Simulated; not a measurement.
I need a geometry optimisation of CH4AlBF2Si, SMILES FB1C[Si]1(F)[AlH2]. Use the program, Python API. Level of theory: CAM-B3LYP, def2-SVP basis, multiplicity 1.

```
atom    x (Å)    y (Å)    z (Å)
   F  -1.3154  -1.8637   1.7470
   B  -0.6148  -1.2908   0.6223
   C   0.5135  -1.3968  -0.4557
  Si  -0.1941   0.1557  -0.7938
   F  -1.5484   0.1028  -1.9023
  Al   0.2788   2.1507   0.3516
   H   1.5857  -1.3029   0.0053
   H   0.4150  -2.1805  -1.1987
   H  -0.8053   2.8605   1.3244
   H   1.7682   2.7137   0.3029
```

The script, `ch4albf2si.py`:
```python
import logging
import sys

import dft as az
import numpy as np

logging.basicConfig(stream=sys.stdout, format="%(levelname)s:%(name)s:%(message)s")
log = logging.getLogger("calc")
log.setLevel(logging.INFO)

ch4albf2si = (
    az.Crystal.molecule()
    .atom("F", (-1.3154, -1.8637, 1.747))
    .atom("B", (-0.6148, -1.2908, 0.6223))
    .atom("C", (0.5135, -1.3968, -0.4557))
    .atom("Si", (-0.1941, 0.1557, -0.7938))
    .atom("F", (-1.5484, 0.1028, -1.9023))
    .atom("Al", (0.2788, 2.1507, 0.3516))
    .atom("H", (1.5857, -1.3029, 0.0053))
    .atom("H", (0.415, -2.1805, -1.1987))
    .atom("H", (-0.8053, 2.8605, 1.3244))
    .atom("H", (1.7682, 2.7137, 0.3029))
)

model = (
    ch4albf2si.calculation()
    .basis(gaussian="def2-SVP")
    .functional("CAM-B3LYP")
)
symbols = [site.symbol for site in ch4albf2si.cartesian_sites]
start = np.array([site.position_ang for site in ch4albf2si.cartesian_sites], dtype=float)
def progress(event):
    if event["event"] == "relax_step":
        row = event["data"]
        log.info(f"step {row['step']:3d}  E = {row['lagrangian_ev']:.6f} eV  largest force component {row['allowed_force_max_ev_ang']:.4f} eV/A")


report = model.relax(force_tolerance=0.005, max_steps=100).session().plan().execute(on_event=progress).report
end = np.array(report["positions_ang"])

log.info(f"E = {report['free_energy_ev']:.6f} eV = {report['free_energy_ev'] / 27.211386246:.7f} Ha")
print("converged:", report["converged"], " doubts:", report["published_state_doubts"] or "none")

log.info("final positions (A) and the move of each atom")
for symbol, xyz, old in zip(symbols, end, start):
    log.info(f"{symbol:2s} {xyz[0]:10.5f} {xyz[1]:10.5f} {xyz[2]:10.5f}   {np.linalg.norm(xyz - old):7.4f}")
with open("ch4albf2si_opt.xyz", "w") as handle:
    handle.write(f"{len(symbols)}\nrelaxed CH4AlBF2Si\n")
    handle.writelines(f"{s:2s} {x:11.6f} {y:11.6f} {z:11.6f}\n" for s, (x, y, z) in zip(symbols, end))
```

```console
$ python ch4albf2si.py
INFO:calc:step   1  E = -21673.595435 eV  largest force component 4.6552 eV/A
INFO:calc:step   2  E = -21674.599450 eV  largest force component 2.5123 eV/A
INFO:calc:step   3  E = -21674.948976 eV  largest force component 1.3586 eV/A
INFO:calc:step   4  E = -21675.048369 eV  largest force component 0.7865 eV/A
INFO:calc:step   5  E = -21675.112172 eV  largest force component 0.3286 eV/A
INFO:calc:step   6  E = -21675.137469 eV  largest force component 0.3784 eV/A
INFO:calc:step   7  E = -21675.180545 eV  largest force component 0.2619 eV/A
INFO:calc:step   8  E = -21675.211046 eV  largest force component 0.2798 eV/A
INFO:calc:step   9  E = -21675.223790 eV  largest force component 0.3367 eV/A
INFO:calc:step  10  E = -21675.218811 eV  largest force component 0.4439 eV/A
INFO:calc:step  11  E = -21675.240688 eV  largest force component 0.0585 eV/A
INFO:calc:step  12  E = -21675.242921 eV  largest force component 0.1075 eV/A
INFO:calc:step  13  E = -21675.244451 eV  largest force component 0.0853 eV/A
INFO:calc:step  14  E = -21675.245280 eV  largest force component 0.0324 eV/A
INFO:calc:step  15  E = -21675.245441 eV  largest force component 0.0201 eV/A
INFO:calc:step  16  E = -21675.245527 eV  largest force component 0.0104 eV/A
INFO:calc:step  17  E = -21675.245563 eV  largest force component 0.0100 eV/A
INFO:calc:step  18  E = -21675.245593 eV  largest force component 0.0080 eV/A
INFO:calc:step  19  E = -21675.245603 eV  largest force component 0.0038 eV/A
INFO:calc:E = -21675.245740 eV = -796.5505890 Ha
converged: True  doubts: none
INFO:calc:final positions (A) and the move of each atom
INFO:calc:F    -1.12857   -2.69338    1.13241    1.0493
INFO:calc:B    -0.53142   -1.61892    0.66276    0.3410
INFO:calc:C     0.54266   -1.35627   -0.36984    0.0993
INFO:calc:Si   -0.76419    0.12813   -0.14824    0.8617
INFO:calc:F    -1.99155    0.26146   -1.22507    0.8247
INFO:calc:Al    0.33335    2.24945    0.27605    0.1358
INFO:calc:H     1.42110   -0.78184   -0.03591    0.5480
INFO:calc:H     0.79707   -2.04825   -1.18318    0.4046
INFO:calc:H    -0.40610    3.62734    0.05352    1.5371
INFO:calc:H     1.81085    2.18099    0.84051    0.7580
```

File `ch4albf2si_opt.xyz` afterwards:
```text
10
relaxed CH4AlBF2Si
F    -1.128571   -2.693378    1.132408
B    -0.531424   -1.618923    0.662760
C     0.542658   -1.356266   -0.369841
Si   -0.764192    0.128126   -0.148244
F    -1.991550    0.261459   -1.225073
Al    0.333348    2.249446    0.276049
H     1.421100   -0.781843   -0.035908
H     0.797074   -2.048252   -1.183182
H    -0.406096    3.627344    0.053522
H     1.810853    2.180986    0.840509
```

Reading the output:
- Total energies depend on the basis set; only differences at equal settings carry meaning.
- The end point is the stationary point reached from this start; no frequency run checks that it is a minimum, and the basis set is modest.
- Finished in 2.5 min on 1 thread of Arm Neoverse V1 (shared host), peak memory 0.38 GiB.
